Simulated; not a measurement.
# Al3SbN2: how the settings move a single-point run

Aim: see which settings change the result for Al3SbN2, by how much, and at what cost. The cell is built on a prototype (ordering on zincblende) and needn't be the phase found in nature.

Method: reference: DFT, PBE, plane waves, PAW.

## (1) The starting structure

Symmetry: P3m1, No. 156, trigonal system. The conventional cell has a = 3.091 Å, b = 3.091 Å, c = 11.485 Å, α = 90.00°, β = 90.00°, γ = 120.00°. N (site symmetry 3m) has 4 Al at 1.88 to 1.92 Å as nearest neighbours. N (site symmetry 3m) has 4 Al at 1.89 to 1.91 Å as nearest neighbours. Sb (site symmetry 3m) is surrounded by 1 Al at 2.74 Å and 6 Sb at 3.09 Å. Al (site symmetry 3m) is surrounded by 4 N at 1.88 to 1.91 Å. Al (site symmetry 3m) is surrounded by 3 N at 1.89 Å. Al (site symmetry 3m) is surrounded by 1 N at 1.92 Å.

As a file:

```cif
data_structure
_symmetry_space_group_name_H-M 'P 1'
_symmetry_Int_Tables_number 1
_cell_length_a 3.0910
_cell_length_b 3.0910
_cell_length_c 11.4848
_cell_angle_alpha 90.000
_cell_angle_beta 90.000
_cell_angle_gamma 120.000
_cell_volume 95.03
loop_
_atom_site_label
_atom_site_type_symbol
_atom_site_fract_x
_atom_site_fract_y
_atom_site_fract_z
_atom_site_occupancy
N1 N 0.00000 0.00000 0.06077 1
N2 N 0.33333 0.66667 0.27854 1
Sb1 Sb 0.66667 0.33333 0.57164 1
Al1 Al 0.33333 0.66667 0.11255 1
Al2 Al 0.66667 0.33333 0.33284 1
Al3 Al 0.00000 0.00000 0.89367 1
```

## (2) Baseline

input.yaml

```yaml
crystal:
  lattice:
    - [3.091032049, 0.0, 0.0]
    - [-1.5455160245, 2.6769122783, 0.0]
    - [0.0, 0.0, 11.4848391573]
  atoms:
    - { symbol: "N", position: [0.0, 0.0, 0.0607721639] }
    - { symbol: "N", position: [0.3333333333, 0.6666666667, 0.2785413877] }
    - { symbol: Sb, position: [0.6666666667, 0.3333333333, 0.5716357994] }
    - { symbol: Al, position: [0.3333333333, 0.6666666667, 0.1125479326] }
    - { symbol: Al, position: [0.6666666667, 0.3333333333, 0.3328370115] }
    - { symbol: Al, position: [0.0, 0.0, 0.893665705] }
kpoints:
  mp_grid: { grid: [6, 6, 2] }
hamiltonian:
  xc: pbe
scf:
  occupations: { method: fermi_dirac, width: 0.02 }
  n_extra_bands: 5
output:
  forces: true
  stress: true
  eigenvalues: true
  write_density: true
  write_potential: true
  elf: true
  volumetric_format: npy
```

Launch:

```console
dft run input.yaml --threads 4 --pin off --max-ram 4608MiB --backend cpu --events-out ev --progress --plain --runs-dir out
```

Standard output, shortened:

```text
Warning: RAYON_NUM_THREADS=4 ignored (pool sized by the plan → 4); use --threads N
scf.n_extra_bands = 5 over 17 filled bands (N_el = 34.0): the run solves 22 bands
[...]
Pseudopotentials: kind: paw
Pseudopotential: N, paw, valence charge 5, recommended cutoff 420 eV (normal), N.paw
Pseudopotential: Sb, paw, valence charge 15, recommended cutoff 420 eV (normal), Sb.paw
Pseudopotential: Al, paw, valence charge 3, recommended cutoff 420 eV (normal), Al.paw
Functional definition: PBE
[...]
Crystal: 6 atoms, lattice volume = 95.030 Å³
Basis set: ecut = 420 eV, 1863 PW (Γ), exchange–correlation on 48×48×160 points (8 copies of the dense FFT grid, shifted against one another)
Bands: 22, of which v1, the nominal top of the filled ones, is band 17 counted from 1 (16 counted from 0)
Symmetry: 6 space group operations
Space group: P3m1 (ITA 156), of the structure as read, at distance tolerance 4.6e-5 Å
k-points: 14 of 72 (time reversal used)
[...]
SCF iter   1: F=—  HF=-8869.009778 eV  |F-HF|=—  |Δ(HF+E_count)|=         —  Δρ=5.55e-3  dr2=4.56e-1  ethr=1.77e-3  ⟨swp⟩=8.4  Hψ=1855  notcnv=0
[...]
SCF iter  10: F=-8868.991222 eV  HF=-8868.991222 eV  |F-HF|=2.41e-8  |Δ(HF+E_count)|=   1.40e-8  Δρ=2.68e-6  dr2=2.97e-8  ethr=2.94e-10  ⟨swp⟩=10.9  Hψ=2040  notcnv=0
[...]
SCF converged after 10 iterations
Free energy (F): -8868.991222 eV
[...]
E sigma→0 (E₀):  -8868.984702 eV
Entropy (-TS):   -0.013039 eV (-2.173 meV/atom)
Fermi energy:    8.447218 eV
[...]
--- Forces (eV/Å), atoms counted from 1 ---
  atom   1  N     -0.00000000    -0.00000000    -0.09287071
  atom   2  N     -0.00000000    -0.00000000    -0.05929553
  atom   3  Sb     0.00000000     0.00000000     0.08804028
  atom   4  Al     0.00000000     0.00000000     0.04138029
  atom   5  Al     0.00000000     0.00000000     0.21262254
  atom   6  Al    -0.00000000     0.00000000    -0.18972348
[...]
--- Stress (GPa, compression-positive) ---
        3.442975       0.000000       0.000000
        0.000000       3.442975       0.000000
        0.000000       0.000000       1.653473
  P = ⅓ Tr σ = 2.8465 GPa (28.465 kbar)
--- Band table (eV; the first three rows and the last of 14) ---
  k-point 0: bands = ["-20.7110", "-20.7110", "-20.5128", "-20.4403", "-20.4403", "-8.6281", "-7.6273", "-3.9786", "0.3439", "1.6140", "4.6334", "4.9696", "5.5254", "5.5254", "5.7763", "5.7763", "10.2970", "10.8057", "13.6655", "14.4417", "15.3321", "15.3321"]
[...]
```

Run time: 2.5 s. Hardware: 4 threads of Arm Neoverse N1, shared host; peak memory 0.37 GiB.

## (3) Changing settings: ecutwfc 500

input.yaml, as its differences from that of step 2:

```diff
@@ -23,5 +23,3 @@
   eigenvalues: true
-  write_density: true
-  write_potential: true
-  elf: true
-  volumetric_format: npy
+basis:
+  ecutwfc: 500
```

Launch:

```console
dft run input.yaml --threads 4 --pin off --max-ram 4608MiB --backend cpu --events-out ev --progress --plain --runs-dir out
```

Standard output, shortened:

```text
Warning: RAYON_NUM_THREADS=4 ignored (pool sized by the plan → 4); use --threads N
scf.n_extra_bands = 5 over 17 filled bands (N_el = 34.0): the run solves 22 bands
[...]
[... 5 set-up lines as earlier in the session ...]
[...]
Crystal: 6 atoms, lattice volume = 95.030 Å³
Basis set: ecut = 500 eV, 2441 PW (Γ), exchange–correlation on 48×48×180 points (8 copies of the dense FFT grid, shifted against one another)
Bands: 22, of which v1, the nominal top of the filled ones, is band 17 counted from 1 (16 counted from 0)
[... 2 set-up lines as earlier in the session ...]
[...]
SCF iter  10: F=-8869.002312 eV  HF=-8869.002312 eV  |F-HF|=4.24e-8  |Δ(HF+E_count)|=   6.77e-9  Δρ=3.09e-6  dr2=5.01e-8  ethr=2.94e-10  ⟨swp⟩=7.2  Hψ=1188  notcnv=0
[...]
SCF converged after 10 iterations
Free energy (F): -8869.002312 eV
[...]
E sigma→0 (E₀):  -8868.995787 eV
Entropy (-TS):   -0.013051 eV (-2.175 meV/atom)
Fermi energy:    8.447270 eV
[...]
--- Forces (eV/Å), atoms counted from 1 ---
  atom   1  N     -0.00000000    -0.00000000    -0.09288534
  atom   2  N      0.00000000    -0.00000000    -0.05956312
  atom   3  Sb     0.00000000    -0.00000000     0.08847387
  atom   4  Al     0.00000000     0.00000000     0.04139065
  atom   5  Al     0.00000000     0.00000000     0.21245433
  atom   6  Al    -0.00000000     0.00000000    -0.18973710
[...]
--- Stress (GPa, compression-positive) ---
        3.441367       0.000000       0.000000
       -0.000000       3.441367      -0.000000
        0.000000       0.000000       1.659686
  P = ⅓ Tr σ = 2.8475 GPa (28.475 kbar)
--- Band table (eV; the first three rows and the last of 14) ---
[... band rows left out ...]
[...]
```

It took 2.2 s on 4 threads of Arm Neoverse N1, shared host; peak memory 0.37 GiB.

Changing the cutoff moves the energy by -1.8 meV/atom. More plane waves (500 against 420 eV) lower the energy, so the reference carries about that much basis error.

## (4) Changing settings: mp_grid.grid [4, 4, 4]

input.yaml, as its differences from that of step 2:

```diff
@@ -13,3 +13,3 @@
 kpoints:
-  mp_grid: { grid: [6, 6, 2] }
+  mp_grid: { grid: [4, 4, 4] }
 hamiltonian:
@@ -23,5 +23 @@
   eigenvalues: true
-  write_density: true
-  write_potential: true
-  elf: true
-  volumetric_format: npy
```

Launch:

```console
dft run input.yaml --threads 4 --pin off --max-ram 4608MiB --backend cpu --events-out ev --progress --plain --runs-dir out
```

Standard output, shortened:

```text
Warning: RAYON_NUM_THREADS=4 ignored (pool sized by the plan → 4); use --threads N
scf.n_extra_bands = 5 over 17 filled bands (N_el = 34.0): the run solves 22 bands
[...]
[... 5 set-up lines as earlier in the session ...]
[...]
Crystal: 6 atoms, lattice volume = 95.030 Å³
Basis set: ecut = 420 eV, 1863 PW (Γ), exchange–correlation on 48×48×160 points (8 copies of the dense FFT grid, shifted against one another)
Bands: 22, of which v1, the nominal top of the filled ones, is band 17 counted from 1 (16 counted from 0)
[... 2 set-up lines as earlier in the session ...]
[...]
SCF iter   8: F=-8869.170680 eV  HF=-8869.170680 eV  |F-HF|=7.86e-10  |Δ(HF+E_count)|=   8.75e-8  Δρ=3.21e-6  dr2=1.02e-8  ethr=2.94e-10  ⟨swp⟩=7.8  Hψ=1166  notcnv=0
[...]
SCF converged after 8 iterations
Free energy (F): -8869.170680 eV
[...]
E sigma→0 (E₀):  -8869.169834 eV
Entropy (-TS):   -0.001693 eV (-0.282 meV/atom)
Fermi energy:    7.902846 eV
[...]
--- Forces (eV/Å), atoms counted from 1 ---
  atom   1  N     -0.00000000     0.00000000    -0.09640316
  atom   2  N      0.00000000    -0.00000000    -0.14288291
  atom   3  Sb     0.00000000    -0.00000000     0.21603169
  atom   4  Al    -0.00000000     0.00000000     0.12248774
  atom   5  Al     0.00000000     0.00000000     0.20687420
  atom   6  Al    -0.00000000     0.00000000    -0.30603565
[...]
--- Stress (GPa, compression-positive) ---
        1.635284       0.000000       0.000000
       -0.000000       1.635284       0.000000
        0.000000       0.000000       1.275253
  P = ⅓ Tr σ = 1.5153 GPa (15.153 kbar)
--- Band table (eV; the first three rows and the last of 13) ---
[... band rows left out ...]
[...]
```

Run time: 1.7 s. Hardware: 4 threads of Arm Neoverse N1, shared host; peak memory 0.34 GiB.

Changing the k-point mesh moves the energy by -29.9 meV/atom, and the pressure goes from 2.8 to 1.5 GPa and the largest force goes from 0.21 to 0.31 eV/Å. The energy is not variational in the mesh, so the sign tells nothing.

## (5) Changing settings: mixing.ndim 1

input.yaml, as its differences from that of step 2:

```diff
@@ -19,2 +19,4 @@
   n_extra_bands: 5
+  mixing: { ndim: 1 }
+  max_iter: 52
 output:
@@ -23,5 +25 @@
   eigenvalues: true
-  write_density: true
-  write_potential: true
-  elf: true
-  volumetric_format: npy
```

Launch:

```console
dft run input.yaml --threads 4 --pin off --max-ram 4608MiB --backend cpu --events-out ev --progress --plain --runs-dir out
```

Standard output, shortened:

```text
Warning: RAYON_NUM_THREADS=4 ignored (pool sized by the plan → 4); use --threads N
scf.n_extra_bands = 5 over 17 filled bands (N_el = 34.0): the run solves 22 bands
[...]
[... 5 set-up lines as earlier in the session ...]
[...]
Crystal: 6 atoms, lattice volume = 95.030 Å³
Basis set: ecut = 420 eV, 1863 PW (Γ), exchange–correlation on 48×48×160 points (8 copies of the dense FFT grid, shifted against one another)
Bands: 22, of which v1, the nominal top of the filled ones, is band 17 counted from 1 (16 counted from 0)
[... 2 set-up lines as earlier in the session ...]
[...]
SCF iter  37: F=-8868.991222 eV  HF=-8868.991222 eV  |F-HF|=1.77e-8  |Δ(HF+E_count)|=   1.86e-9  Δρ=1.31e-6  dr2=1.97e-8  ethr=8.40e-11  ⟨swp⟩=4.9  Hψ=935  notcnv=0
[...]
SCF converged after 37 iterations
Free energy (F): -8868.991222 eV
[...]
E sigma→0 (E₀):  -8868.984701 eV
Entropy (-TS):   -0.013041 eV (-2.173 meV/atom)
Fermi energy:    8.447141 eV
[...]
--- Forces (eV/Å), atoms counted from 1 ---
  atom   1  N     -0.00000000    -0.00000000    -0.09302870
  atom   2  N      0.00000000    -0.00000000    -0.05939054
  atom   3  Sb     0.00000000    -0.00000000     0.08802874
  atom   4  Al     0.00000000     0.00000000     0.04140931
  atom   5  Al    -0.00000000     0.00000000     0.21267230
  atom   6  Al    -0.00000000     0.00000000    -0.18969564
[...]
--- Stress (GPa, compression-positive) ---
        3.443439      -0.000000       0.000000
        0.000000       3.443439      -0.000000
        0.000000       0.000000       1.653447
  P = ⅓ Tr σ = 2.8468 GPa (28.468 kbar)
--- Band table (eV; the first three rows and the last of 14) ---
[... band rows left out ...]
[...]
```

Wall time 3.8 s (4 threads of Arm Neoverse N1, shared host); peak memory 0.34 GiB.

The changed mixing doesn't alter the result here (within 0.5 meV/atom).

## (6) Variant: mp_grid.grid [5, 5, 5]

input.yaml, as its differences from that of step 2:

```diff
@@ -13,3 +13,3 @@
 kpoints:
-  mp_grid: { grid: [6, 6, 2] }
+  mp_grid: { grid: [5, 5, 5] }
 hamiltonian:
@@ -23,5 +23 @@
   eigenvalues: true
-  write_density: true
-  write_potential: true
-  elf: true
-  volumetric_format: npy
```

Launch:

```console
dft run input.yaml --threads 4 --pin off --max-ram 4608MiB --backend cpu --events-out ev --progress --plain --runs-dir out
```

Standard output, shortened:

```text
Warning: RAYON_NUM_THREADS=4 ignored (pool sized by the plan → 4); use --threads N
scf.n_extra_bands = 5 over 17 filled bands (N_el = 34.0): the run solves 22 bands
[...]
[... 5 set-up lines as earlier in the session ...]
[...]
Crystal: 6 atoms, lattice volume = 95.030 Å³
Basis set: ecut = 420 eV, 1863 PW (Γ), exchange–correlation on 48×48×160 points (8 copies of the dense FFT grid, shifted against one another)
Bands: 22, of which v1, the nominal top of the filled ones, is band 17 counted from 1 (16 counted from 0)
[... 2 set-up lines as earlier in the session ...]
[...]
SCF iter   8: F=-8869.105758 eV  HF=-8869.105758 eV  |F-HF|=2.81e-8  |Δ(HF+E_count)|=   1.46e-8  Δρ=7.32e-6  dr2=8.48e-8  ethr=2.94e-10  ⟨swp⟩=7.8  Hψ=2017  notcnv=0
[...]
SCF converged after 8 iterations
Free energy (F): -8869.105758 eV
[...]
E sigma→0 (E₀):  -8869.103916 eV
Entropy (-TS):   -0.003683 eV (-0.614 meV/atom)
Fermi energy:    8.254345 eV
[...]
--- Forces (eV/Å), atoms counted from 1 ---
  atom   1  N     -0.00000000     0.00000000    -0.07280103
  atom   2  N      0.00000000    -0.00000000    -0.13302220
  atom   3  Sb     0.00000000    -0.00000000     0.19834871
  atom   4  Al     0.00000000     0.00000000     0.06074249
  atom   5  Al     0.00000000     0.00000000     0.29425838
  atom   6  Al    -0.00000000     0.00000000    -0.34757197
[...]
--- Stress (GPa, compression-positive) ---
        3.335981       0.000000       0.000000
        0.000000       3.335981       0.000000
        0.000000      -0.000000       0.789408
  P = ⅓ Tr σ = 2.4871 GPa (24.871 kbar)
--- Band table (eV; the first three rows and the last of 19) ---
[... band rows left out ...]
[...]
```

It took 2.4 s on 4 threads of Arm Neoverse N1, shared host; peak memory 0.35 GiB.

Changing the k-point mesh moves the energy by -19.1 meV/atom, and the pressure goes from 2.8 to 2.5 GPa and the largest force goes from 0.21 to 0.35 eV/Å. The energy is not variational in the mesh, so the sign tells nothing.

## (7) Changing settings: occupations.method methfessel_paxton, occupations.width 0.2

input.yaml, as its differences from that of step 2:

```diff
@@ -17,3 +17,3 @@
 scf:
-  occupations: { method: fermi_dirac, width: 0.02 }
+  occupations: { method: methfessel_paxton, width: 0.2 }
   n_extra_bands: 5
@@ -23,5 +23 @@
   eigenvalues: true
-  write_density: true
-  write_potential: true
-  elf: true
-  volumetric_format: npy
```

Launch:

```console
dft run input.yaml --threads 4 --pin off --max-ram 4608MiB --backend cpu --events-out ev --progress --plain --runs-dir out
```

Standard output, shortened:

```text
Warning: RAYON_NUM_THREADS=4 ignored (pool sized by the plan → 4); use --threads N
scf.n_extra_bands = 5 over 17 filled bands (N_el = 34.0): the run solves 22 bands
[...]
[... 5 set-up lines as earlier in the session ...]
[...]
Crystal: 6 atoms, lattice volume = 95.030 Å³
Basis set: ecut = 420 eV, 1863 PW (Γ), exchange–correlation on 48×48×160 points (8 copies of the dense FFT grid, shifted against one another)
Bands: 22, of which v1, the nominal top of the filled ones, is band 17 counted from 1 (16 counted from 0)
[... 2 set-up lines as earlier in the session ...]
[...]
Stability not checked: this state was not tested for a lower state beside it, because cold or Methfessel-Paxton smearing, or corrected tetrahedra, fill the levels in a way that the test cannot read (fill_not_monotonic; see scf.lower_state_search)
Free energy (F): -8869.004068 eV
[...]
E sigma→0 (E₀):  -8868.997280 eV
Entropy (-TS):   -0.027154 eV (-4.526 meV/atom)
Fermi energy:    8.457642 eV
[...]
--- Forces (eV/Å), atoms counted from 1 ---
  atom   1  N     -0.00000000    -0.00000000    -0.11049883
  atom   2  N      0.00000000    -0.00000000    -0.07673516
  atom   3  Sb     0.00000000    -0.00000000     0.09536186
  atom   4  Al     0.00000000     0.00000000     0.06091626
  atom   5  Al     0.00000000     0.00000000     0.22184504
  atom   6  Al    -0.00000000     0.00000000    -0.19082026
[...]
--- Stress (GPa, compression-positive) ---
        3.222344       0.000000       0.000000
        0.000000       3.222344      -0.000000
        0.000000      -0.000000       1.605360
  P = ⅓ Tr σ = 2.6833 GPa (26.833 kbar)
--- Band table (eV; the first three rows and the last of 14) ---
[... band rows left out ...]
[...]
```

Wall time 1.9 s (4 threads of Arm Neoverse N1, shared host); peak memory 0.34 GiB.

Changing the smearing moves the energy by -2.1 meV/atom (σ→0 values).

## (8) Variant: ecutwfc 200

input.yaml, as its differences from that of step 2:

```diff
@@ -23,5 +23,3 @@
   eigenvalues: true
-  write_density: true
-  write_potential: true
-  elf: true
-  volumetric_format: npy
+basis:
+  ecutwfc: 200
```

Launch:

```console
dft run input.yaml --threads 4 --pin off --max-ram 4608MiB --backend cpu --events-out ev --progress --plain --runs-dir out
```

Standard output, shortened:

```text
Warning: basis.ecutwfc = 200 eV is below the records' recommended 420 eV, and the density's cutoff is lower with it unless basis.ecutrho_ratio is high enough to keep the records' density cutoff: compare with a run at a higher cutoff
Warning: RAYON_NUM_THREADS=4 ignored (pool sized by the plan → 4); use --threads N
scf.n_extra_bands = 5 over 17 filled bands (N_el = 34.0): the run solves 22 bands
[...]
[... 5 set-up lines as earlier in the session ...]
[...]
Crystal: 6 atoms, lattice volume = 95.030 Å³
Basis set: ecut = 200 eV, 627 PW (Γ), exchange–correlation on 30×30×108 points (8 copies of the dense FFT grid, shifted against one another)
Bands: 22, of which v1, the nominal top of the filled ones, is band 17 counted from 1 (16 counted from 0)
[...]
SCF iter   1: F=—  HF=-8852.110100 eV  |F-HF|=—  |Δ(HF+E_count)|=         —  Δρ=6.51e-2  dr2=2.26e0  ethr=1.77e-3  ⟨swp⟩=8.1  Hψ=1762  notcnv=0
[...]
SCF iter  11: F=-8851.193970 eV  HF=-8851.193970 eV  |F-HF|=4.71e-8  |Δ(HF+E_count)|=   9.78e-9  Δρ=4.38e-6  dr2=5.72e-8  ethr=2.94e-10  ⟨swp⟩=7.6  Hψ=1117  notcnv=0
[...]
SCF converged after 11 iterations
Free energy (F): -8851.193970 eV
[...]
E sigma→0 (E₀):  -8851.190110 eV
Entropy (-TS):   -0.007720 eV (-1.287 meV/atom)
Fermi energy:    8.574713 eV
[...]
--- Forces (eV/Å), atoms counted from 1 ---
  atom   1  N      0.00000000    -0.00000000    -0.00113223
  atom   2  N     -0.00000000    -0.00000000    -0.14747312
  atom   3  Sb    -0.00000000    -0.00000000     0.04358582
  atom   4  Al     0.00000000     0.00000000     0.08710670
  atom   5  Al     0.00000000     0.00000000     0.99986143
  atom   6  Al    -0.00000000     0.00000000    -0.98280192
[...]
--- Stress (GPa, compression-positive) ---
       12.146784      -0.000000       0.000000
        0.000000      12.146784       0.000000
        0.000000       0.000000       7.751722
  P = ⅓ Tr σ = 10.6818 GPa (106.818 kbar)
--- Band table (eV; the first three rows and the last of 14) ---
[... band rows left out ...]
[...]
```

Run time: 1.1 s. Hardware: 4 threads of Arm Neoverse N1, shared host; peak memory 0.3 GiB.

Changing the cutoff moves the energy by +2.97 eV/atom, and the pressure goes from 2.8 to 10.7 GPa and the largest force goes from 0.21 to 1.00 eV/Å. The lower cutoff gives the higher energy: the smaller basis describes the state less well. The log warns that the cutoff is under what these potentials recommend, so the shift is basis error.

## (9) Side by side

| run | ending | energy change | pressure (GPa) | gap (eV) | force (eV/Å) | cycles | time |
| --- | --- | --- | --- | --- | --- | --- | --- |
| reference | converged | 0 | 2.8 | 0.00 | 0.21 | 10 | 2.5 s |
| 1: ecutwfc 500 | converged | -1.8 meV/atom | 2.8 | 0.00 | 0.21 | 10 | 2.2 s |
| 2: mp_grid.grid [4, 4, 4] | converged | -29.9 meV/atom | 1.5 | 0.00 | 0.31 | 8 | 1.7 s |
| 3: mixing.ndim 1 | converged | 0.0 meV/atom | 2.8 | 0.00 | 0.21 | 37 | 3.8 s |
| 4: mp_grid.grid [5, 5, 5] | converged | -19.1 meV/atom | 2.5 | 0.00 | 0.35 | 8 | 2.4 s |
| 5: occupations.method methfessel_paxton, occupations.width 0.2 | converged | -2.1 meV/atom (σ→0) | 2.7 | 0.00 | 0.22 | 9 | 1.9 s |
| 6: ecutwfc 200 | converged | +2.97 eV/atom | 10.7 | 0.00 | 1.00 | 11 | 1.1 s |

Times don't compare one to one where runs were asked for different outputs or read a saved state (see the inputs); cycles may leave out searches for a lower state.

Residual by cycle in the longest SCF loop of each run; runs are numbered as in the table. The quantity is the density residual dr2, in eV.

| cycle | reference | run 1 | run 2 | run 3 | run 4 | run 5 | run 6 |
| --- | --- | --- | --- | --- | --- | --- | --- |
| 1 | 0.456 | 0.455 | 0.117 | 0.456 | 0.213 | 0.327 | 2.26 |
| 4 | 0.0111 | 0.0116 | 0.00139 | 0.00566 | 0.0022 | 0.00937 | 0.0153 |
| 8 | 2.3e-6 | 3.1e-6 | 1.0e-8 | 0.00107 | 8.5e-8 | 8.9e-7 | 4.3e-6 |
| 11 | - | - | - | 3.3e-4 | - | - | 5.7e-8 |
| 14 | - | - | - | 1.1e-4 | - | - | - |
| 17 | - | - | - | 3.3e-5 | - | - | - |
| 21 | - | - | - | 7.3e-6 | - | - | - |
| 24 | - | - | - | 2.4e-6 | - | - | - |
| 27 | - | - | - | 7.8e-7 | - | - | - |
| 30 | - | - | - | 2.6e-7 | - | - | - |
| 34 | - | - | - | 5.9e-8 | - | - | - |
| 37 | - | - | - | 2.0e-8 | - | - | - |

Run 6 ran under the cutoff that the potentials recommend, as the log warns, so basis error is mixed into its values, and swamps them where the cutoff is far short. Of the variants the dearest is «mixing.ndim 1» (3.8 s), the cheapest «ecutwfc 200» (1.1 s), on a shared host.
